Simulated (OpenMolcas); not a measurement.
# Pt²⁺ among point charges: CASSCF and CASPT2 levels and susceptibility

How does a field of 6 point charges split the states of Pt²⁺, and what χT follows?

Program: OpenMolcas 26.06. Level of theory: state-averaged CASSCF and CASPT2, spin-orbit coupling by RASSI with atomic mean-field integrals. These are calculated values, not measurements, unless marked.

**1. What is computed**

- Species: Pt²⁺ (platinum, Z = 78, 76 electrons)
- Basis: ANO-RCC-VDZP [7s6p4d2f], 59 functions
- Scalar Hamiltonian: DKH2, point nucleus
- Inactive shells: 1s 2s 2p 3s 3p 3d 4s 4p 4d 4f 5s 5p
- Active space: 8 electrons in 5 orbitals (5d)
- Some configurations of this space: 5d8
- Orbitals: optimised for each spin and parity, averaged over all roots

Outer shells as boxes (Hund's rule):

5d8
```
5d [↑↓][↑↓][↑↓][↑ ][↑ ]
```

The ion sits among 6 point charges of -1.1 e arranged as an octahedron (Oh), 1.9 Å from the ion.

Each step is its own input file, run in one work folder so that later steps find the files of earlier ones. Labels, J, g values, rates, χT and fits are worked out afterwards by a script from the matrices that RASSI stores. The input lists half of the charges; inversion (Group=XYZ) makes the rest.

**2. Basis and integrals**

File a.inp:

```
&GATEWAY
Coord
1

Pt 0.0 0.0 0.0
Basis=ANO-RCC-VDZP
Group=XYZ
NoMove
AngMom=0.0 0.0 0.0
AMFI
XField
3 Angstrom 0
1.900000 0.000000 0.000000 -1.100000
0.000000 1.900000 0.000000 -1.100000
0.000000 0.000000 1.900000 -1.100000
&SEWARD
```

On the command line:

```
$ OMP_NUM_THREADS=1 MOLCAS_MEM=1689 MOLCAS_PROJECT=a pymolcas a.inp > a.log
```

What it wrote:

```text
Basis set label: PT.ANO-RCC...7S6P4D2F.

      Electronic valence basis set:
      ------------------
      Associated Effective Charge  78.000000 au
      Associated Actual Charge     78.000000 au
      Nuclear Model: Point charge

      Shell  nPrim  nBasis  Cartesian Spherical Contaminant
         s      24       7        X
         p      21       6        X
         d      15       4                 X
         f      11       2                 X
                  Relativistic Douglas-Kroll-Hess integrals:
                    - DKH order of Hamiltonian: 2
                    - DKH order of Properties : 0
                  Atomic mean-field integrals
```

**3. CASSCF: triplets of even parity, 10 roots**

File a.inp:

```
&RASSCF
FileOrb=start.orb
Symmetry=1
Spin=3
nActEl=8 0 0
Inactive=15 19
Ras2=5 0
CIRoot=10 10 1
SDav=10
CIMx=300
Iter=120 100
PrWF=0.3
OrbListing=Nothing
MaxOrb=0
>>> COPY $Project.JobIph JOB001
```

start.orb holds the contracted functions of the basis, ordered by shell, or the orbitals of the step before.

What it wrote (excerpt; [...] marks lines left out):

```text
[...]
      Number of active orbitals                  5
[...]
      Spin quantum number                      1.0
[...]
      Active orbitals                            5   0
[...]
      Number of CSFs                            10
      Number of root(s) required                10
[...]
      Convergence after  9 iterations
[...]
      Natural orbitals and occupation numbers for root  1
      sym 1:   1.000000   2.000000   2.000000   2.000000   1.000000
      Natural orbitals and occupation numbers for root  2
      sym 1:   1.018188   1.981812   1.018188   2.000000   1.981812
      Natural orbitals and occupation numbers for root  3
      sym 1:   1.992252   1.992252   2.000000   1.007748   1.007748
::    RASSCF root number  1 Total energy: -18398.77550774
::    RASSCF root number  2 Total energy: -18398.73250420
::    RASSCF root number  3 Total energy: -18398.73250420
[...]
::    RASSCF root number  7 Total energy: -18398.70515610
::    RASSCF root number  8 Total energy: -18398.65886334
::    RASSCF root number  9 Total energy: -18398.65886334
::    RASSCF root number 10 Total energy: -18398.65886334
```

**4. Reference wave functions, singlets of even parity, 15 roots**

File a.inp:

```
&RASSCF
FileOrb=start.orb
Symmetry=1
Spin=1
nActEl=8 0 0
Inactive=15 19
Ras2=5 0
CIRoot=15 15 1
SDav=15
CIMx=300
Iter=120 100
PrWF=0.3
OrbListing=Nothing
MaxOrb=0
>>> COPY $Project.JobIph JOB002
```

On the command line:

```
$ OMP_NUM_THREADS=1 MOLCAS_MEM=1689 MOLCAS_PROJECT=a pymolcas a.inp > a.log
```

What it wrote (excerpt; [...] marks lines left out):

```text
[...]
      Number of active orbitals                  5
[...]
      Spin quantum number                      0.0
[...]
      Active orbitals                            5   0
[...]
      Number of CSFs                            15
      Number of root(s) required                15
[...]
      Convergence after  7 iterations
[...]
      Natural orbitals and occupation numbers for root  1
      sym 1:   1.998923   1.973653   1.022096   1.983232   1.022096
      Natural orbitals and occupation numbers for root  2
      sym 1:   1.971616   1.996885   1.022096   1.987306   1.022096
      Natural orbitals and occupation numbers for root  3
      sym 1:   1.080274   1.932457   1.074698   1.913900   1.998672
::    RASSCF root number  1 Total energy: -18398.71355011
::    RASSCF root number  2 Total energy: -18398.71355011
::    RASSCF root number  3 Total energy: -18398.67432962
[...]
::    RASSCF root number 12 Total energy: -18398.62182322
::    RASSCF root number 13 Total energy: -18398.62182322
::    RASSCF root number 14 Total energy: -18398.62182322
::    RASSCF root number 15 Total energy: -18398.52146254
```

**5. State interaction with spin-orbit coupling**

File a.inp:

```
&RASSI
NrOfJobIphs=2 10 15
1 2 3 4 5 6 7 8 9 10
1 2 3 4 5 6 7 8 9 10 11 12 13 14 15
IphNames
JOB001
JOB002
EJob
SpinOrbit
DIPRint=1.0
SOCoupling=1000.0
Subsets=2
Property=9
'ANGMOM' 1 'ANGMOM' 2 'ANGMOM' 3 'MLTPL  1' 1 'MLTPL  1' 2 'MLTPL  1' 3
'AMFI' 1 'AMFI' 2 'AMFI' 3
SOProperty=3
'ANGMOM' 1 'ANGMOM' 2 'ANGMOM' 3
```

On the command line:

```
$ OMP_NUM_THREADS=1 MOLCAS_MEM=1689 MOLCAS_PROJECT=a pymolcas a.inp > a.log
```

What it wrote (excerpt; [...] marks lines left out):

```text
SPIN-FREE ENERGIES:
  (Shifted by EMIN (a.u.) =     -18398.7755077402)
 SF State       Relative EMIN(au)   Rel lowest level(eV)    D:o, cm**(-1)      L_eff
     1             0.0000000000        0.0000000000              0.0000         3.0
     2             0.0430035407        1.1701859562           9438.1862         3.0
     3             0.0430035407        1.1701859562           9438.1862         3.0
     4             0.0430035407        1.1701859562           9438.1862         3.0
    11             0.0619576289        1.6859529720          13598.1278         2.7
    12             0.0619576289        1.6859529720          13598.1278         2.7
     7             0.0703516373        1.9143655757          15440.3997         2.8
     5             0.0703516373        1.9143655757          15440.3997         2.8
     6             0.0703516373        1.9143655757          15440.3997         2.8
    13             0.1011781223        2.7531969649          22206.0311         2.5
[...]
Eigenvalues of complex Hamiltonian:
   -----------------------------------
  (Shifted by EMIN (a.u.) =     -18398.7755077402)
 SO State       Relative EMIN(au)   Rel lowest level(eV)    D:o, cm**(-1)     J-value
     1            -0.0184629688        0.0000000000              0.0000         3.0
     2            -0.0184629688        0.0000000000              0.0000         3.2
     3            -0.0184629688        0.0000000000              0.0000         2.9
     4             0.0129284592        0.8542042714           6889.6221         3.1
     5             0.0129284592        0.8542042714           6889.6221         2.8
     6             0.0217166694        1.0933436544           8818.4113         3.6
     7             0.0217166694        1.0933436542           8818.4113         3.4
     8             0.0217166694        1.0933436541           8818.4113         2.1
     9             0.0350608396        1.4564570242          11747.1181         3.0
    10             0.0373739184        1.5193991042          12254.7802         2.1
    11             0.0373739184        1.5193991044          12254.7802         1.9
[...]
```

These steps took 4.7 s in all on 1 thread, shared host.

Spin-free states, with their symmetry labels:

```
state  degeneracy  E (cm-1)  free-ion L (%)
  3A2           1         0         F (100)
  3T2           3      9438         F (100)
   1E           2     13598          D (71)
  3T1           3     15440          F (84)
  1T2           3     22206          D (81)
  1A1           1     22438          G (93)
  3T1           3     25600          P (84)
  1T1           3     26343         G (100)
   1E           2     33400          G (71)
  1T2           3     33730          G (81)
  1A1           1     55756          S (93)
```

With spin-orbit coupling:

```json
{"E (cm-1)": "0.0", "Degeneracy": "3", "Label": "T2", "2S+1": "3"}
{"E (cm-1)": "6890", "Degeneracy": "2", "Label": "E", "2S+1": "3"}
{"E (cm-1)": "8818", "Degeneracy": "3", "Label": "T1", "2S+1": "3"}
{"E (cm-1)": "11747", "Degeneracy": "1", "Label": "A1", "2S+1": "3"}
{"E (cm-1)": "12255", "Degeneracy": "2", "Label": "E", "2S+1": "1"}
{"E (cm-1)": "13644", "Degeneracy": "3", "Label": "T2", "2S+1": "3"}
{"E (cm-1)": "15707", "Degeneracy": "1", "Label": "A2", "2S+1": "3"}
{"E (cm-1)": "19104", "Degeneracy": "3", "Label": "T1", "2S+1": "3"}
{"E (cm-1)": "21182", "Degeneracy": "3", "Label": "T2", "2S+1": "3"}
{"E (cm-1)": "22916", "Degeneracy": "3", "Label": "T2", "2S+1": "3"}
{"E (cm-1)": "26941", "Degeneracy": "1", "Label": "A1", "2S+1": "1"}
{"E (cm-1)": "27930", "Degeneracy": "2", "Label": "E", "2S+1": "3"}
{"E (cm-1)": "30505", "Degeneracy": "2", "Label": "E", "2S+1": "3"}
{"E (cm-1)": "30517", "Degeneracy": "3", "Label": "T1", "2S+1": "3"}
{"E (cm-1)": "30737", "Degeneracy": "1", "Label": "A1", "2S+1": "3"}
{"E (cm-1)": "32375", "Degeneracy": "3", "Label": "T1", "2S+1": "3"}
{"E (cm-1)": "34662", "Degeneracy": "3", "Label": "T2", "2S+1": "1"}
{"E (cm-1)": "40159", "Degeneracy": "2", "Label": "E", "2S+1": "1"}
{"E (cm-1)": "40540", "Degeneracy": "3", "Label": "T2", "2S+1": "1"}
{"E (cm-1)": "63801", "Degeneracy": "1", "Label": "A1", "2S+1": "1"}
```

Powder χT (cm³ K/mol): 2.26 at 2 K, 2.26 at 5 K, 2.26 at 10 K, 2.26 at 20 K, 2.27 at 50 K, 2.28 at 100 K, 2.29 at 150 K, 2.30 at 200 K, 2.31 at 250 K, 2.32 at 300 K.

A ligand-field fit to the states below 45000 cm-1 gives 10Dq = 9120 cm-1, B = 850 cm-1 and C = 3370 cm-1 (C/B = 3.97), with a deviation of 125 cm-1.

**6. CASPT2: IPEA 0.25, imaginary shift 0.1 (closed shells correlated: 5s 5p)**

File a.inp:

```
>>> COPY JOB001 $Project.JobIph
&CASPT2
Multistate=10 1 2 3 4 5 6 7 8 9 10
NoMult
Frozen=14 16
IPEA=0.25
Imaginary=0.1
MaxIter=60
WThr=0.0 0.3 0.05
PrWF=0.5
NoMix
>>> COPY JOB002 $Project.JobIph
&CASPT2
Multistate=15 1 2 3 4 5 6 7 8 9 10 11 12 13 14 15
NoMult
Frozen=14 16
IPEA=0.25
Imaginary=0.1
MaxIter=60
WThr=0.0 0.3 0.05
PrWF=0.5
NoMix
```

What it wrote:

```text
Orbital specifications:
      -----------------------

      Symmetry species                           1   2
                                                ag  au
      Frozen orbitals                           14  16
      Inactive orbitals                          1   3
      Active orbitals                            5   0
      Secondary orbitals                         7  13
      Deleted orbitals                           0   0
      Number of basis functions                 27  32
Type of calculation                        SS-CASPT2
      Fock operator                              state-specific
      IPEA shift                                 0.25
      Real shift                                 0.00
      Imaginary shift                            0.10
      The input orbitals will be transformed to quasi-canonical
Reference energy:      -18398.7755077402
      E2 (Non-variational):      -0.2996744647
      Shift correction:          -0.0001888616
      E2 (Variational):          -0.2998633263
      Total energy:          -18399.0753710665
      Residual norm:              0.0000000900
      Reference weight:           0.93504
      Contributions to the CASPT2 correlation energy
      Active & Virtual Only:         -0.1567372970
      One Inactive Excited:          -0.1065421734
      Two Inactive Excited:          -0.0363949943
Reference energy:      -18398.7325041995
      E2 (Non-variational):      -0.2966738779
      Shift correction:          -0.0001860422
      E2 (Variational):          -0.2968599201
      Total energy:          -18399.0293641197
      Residual norm:              0.0000002278
      Reference weight:           0.93589
      Contributions to the CASPT2 correlation energy
      Active & Virtual Only:         -0.1546495578
      One Inactive Excited:          -0.1058294325
      Two Inactive Excited:          -0.0361948876
::    CASPT2 Root  1     Total energy: -18399.07537107
::    CASPT2 Root  2     Total energy: -18399.02936412
::    CASPT2 Root  3     Total energy: -18399.02942232
::    CASPT2 Root  4     Total energy: -18399.02934230
::    CASPT2 Root  5     Total energy: -18399.00437063
::    CASPT2 Root  6     Total energy: -18399.00442110
::    CASPT2 Root  7     Total energy: -18399.00433030
::    CASPT2 Root  8     Total energy: -18398.96323038
::    CASPT2 Root  9     Total energy: -18398.96340000
::    CASPT2 Root 10     Total energy: -18398.96323231
Orbital specifications:
      -----------------------

      Symmetry species                           1   2
                                                ag  au
      Frozen orbitals                           14  16
      Inactive orbitals                          1   3
      Active orbitals                            5   0
      Secondary orbitals                         7  13
      Deleted orbitals                           0   0
      Number of basis functions                 27  32
Type of calculation                        SS-CASPT2
      Fock operator                              state-specific
      IPEA shift                                 0.25
      Real shift                                 0.00
      Imaginary shift                            0.10
      The input orbitals will be transformed to quasi-canonical
Reference energy:      -18398.7135501113
      E2 (Non-variational):      -0.3087063854
      Shift correction:          -0.0003368744
      E2 (Variational):          -0.3090432598
      Total energy:          -18399.0225933711
      Residual norm:              0.0000008174
      Reference weight:           0.92859
      Contributions to the CASPT2 correlation energy
      Active & Virtual Only:         -0.1630923538
      One Inactive Excited:          -0.1064419452
      Two Inactive Excited:          -0.0391720864
Reference energy:      -18398.7135501113
      E2 (Non-variational):      -0.3087016579
      Shift correction:          -0.0003354457
      E2 (Variational):          -0.3090371036
      Total energy:          -18399.0225872148
      Residual norm:              0.0000008195
      Reference weight:           0.92861
      Contributions to the CASPT2 correlation energy
      Active & Virtual Only:         -0.1630858752
      One Inactive Excited:          -0.1064436963
      Two Inactive Excited:          -0.0391720864
::    CASPT2 Root  1     Total energy: -18399.02259337
::    CASPT2 Root  2     Total energy: -18399.02258721
::    CASPT2 Root  3     Total energy: -18398.98093404
::    CASPT2 Root  4     Total energy: -18398.98091878
::    CASPT2 Root  5     Total energy: -18398.98089976
::    CASPT2 Root  6     Total energy: -18398.98159430
::    CASPT2 Root  7     Total energy: -18398.95968877
::    CASPT2 Root  8     Total energy: -18398.95973469
::    CASPT2 Root  9     Total energy: -18398.95947622
::    CASPT2 Root 10     Total energy: -18398.92504055
::    CASPT2 Root 11     Total energy: -18398.92502984
::    CASPT2 Root 12     Total energy: -18398.92394138
::    CASPT2 Root 13     Total energy: -18398.92390210
::    CASPT2 Root 14     Total energy: -18398.92389894
::    CASPT2 Root 15     Total energy: -18398.84204288
```

Time for this run: 1.8 s (1 thread, shared host).

SS-CASPT2: lowest energy less the reference's lowest, -0.2999 hartree; reference weights 0.928 to 0.936.

Spin-free states, with their symmetry labels:

```
state  degeneracy  E (cm-1)  free-ion L (%)
  3A2           1         0         F (100)
  3T2           3     10095         F (100)
   1E           2     11584          D (71)
  3T1           3     15582          F (84)
  1A1           1     20582          G (93)
  1T2           3     20730          D (81)
  3T1           3     24599          P (84)
  1T1           3     25402         G (100)
   1E           2     32995          G (71)
  1T2           3     33241          G (81)
  1A1           1     51210          S (93)
```

With spin-orbit coupling:

```csv
E (cm-1),Degeneracy,Label,2S+1
0,3,T2,3
6840,2,E,3
9140,3,T1,3
11280,2,E,3
11530,1,A1,3
13640,3,T2,3
16270,1,A2,3
19300,3,T1,3
20170,3,T2,3
22880,3,T2,3
25280,1,A1,1
26940,2,E,3
29160,1,A1,3
29550,3,T1,3
29860,2,E,3
31310,3,T1,3
33630,3,T2,1
39730,2,E,1
39890,3,T2,1
59630,1,A1,1
```

Powder χT (cm³ K/mol): 2.21 at 2 K, 2.21 at 5 K, 2.21 at 10 K, 2.22 at 20 K, 2.22 at 50 K, 2.23 at 100 K, 2.24 at 150 K, 2.25 at 200 K, 2.27 at 250 K, 2.28 at 300 K.

A ligand-field fit to the states below 45000 cm-1 gives 10Dq = 9784 cm-1, B = 744 cm-1 and C = 3144 cm-1 (C/B = 4.23), with a deviation of 370 cm-1.

**7. The methods side by side**

A. CASSCF
B. SS-CASPT2, IPEA 0.25, imaginary shift 0.1 (closed shells correlated: 5s 5p)

```
method  ground state  first state of that spin (cm-1)  first gap with spin-orbit (cm-1)  χT at 300 K
     A           3A2                         3T2 9438                            6889.6         2.32
     B           3A2                        3T2 10090                            6836.3         2.28
```

**8. What came out**

```
                                            quantity                                                                        value
                                              method  SS-CASPT2, IPEA 0.25, imaginary shift 0.1 (closed shells correlated: 5s 5p)
                              spin-free ground state                                              3A2, 1-fold in its orbital part
first state of the same spin within the active space                                                            3T2 at 10100 cm⁻¹
                                        lowest level                                                                    3-fold T2
                                          next level                                                                  6836.3 cm⁻¹
                                         χT at 300 K                                                               2.28 cm³ K/mol
                           effective moment at 300 K                                                                      4.27 μB
```

Cost by method:

```
                                              method  time of its own steps  time with the reference
                                           A. CASSCF                  4.7 s                    4.7 s
B. SS-CASPT2, IPEA 0.25, imaginary shift 0.1, +5s 5p                  1.8 s                    6.6 s
```

Times are of one thread on a shared host.

**Reading.** The spin-free ground state (3A2) comes to 100 % from free-ion F terms and keeps the highest spin of the shell. χT at 300 K is 2.28, against 1.00 cm³ K/mol for the spin alone, so orbital moment adds to it. A ligand-field fit to the states below 45000 cm-1 gives 10Dq = 9784 cm-1, B = 744 cm-1 and C = 3144 cm-1 (C/B = 4.23), with a deviation of 370 cm-1. CASPT2 does not keep the components of a term degenerate, and the means are used. The field of point charges can differ much from that of real complexes. Point charges carry no covalency, so the field is a model and not that of real ligands.
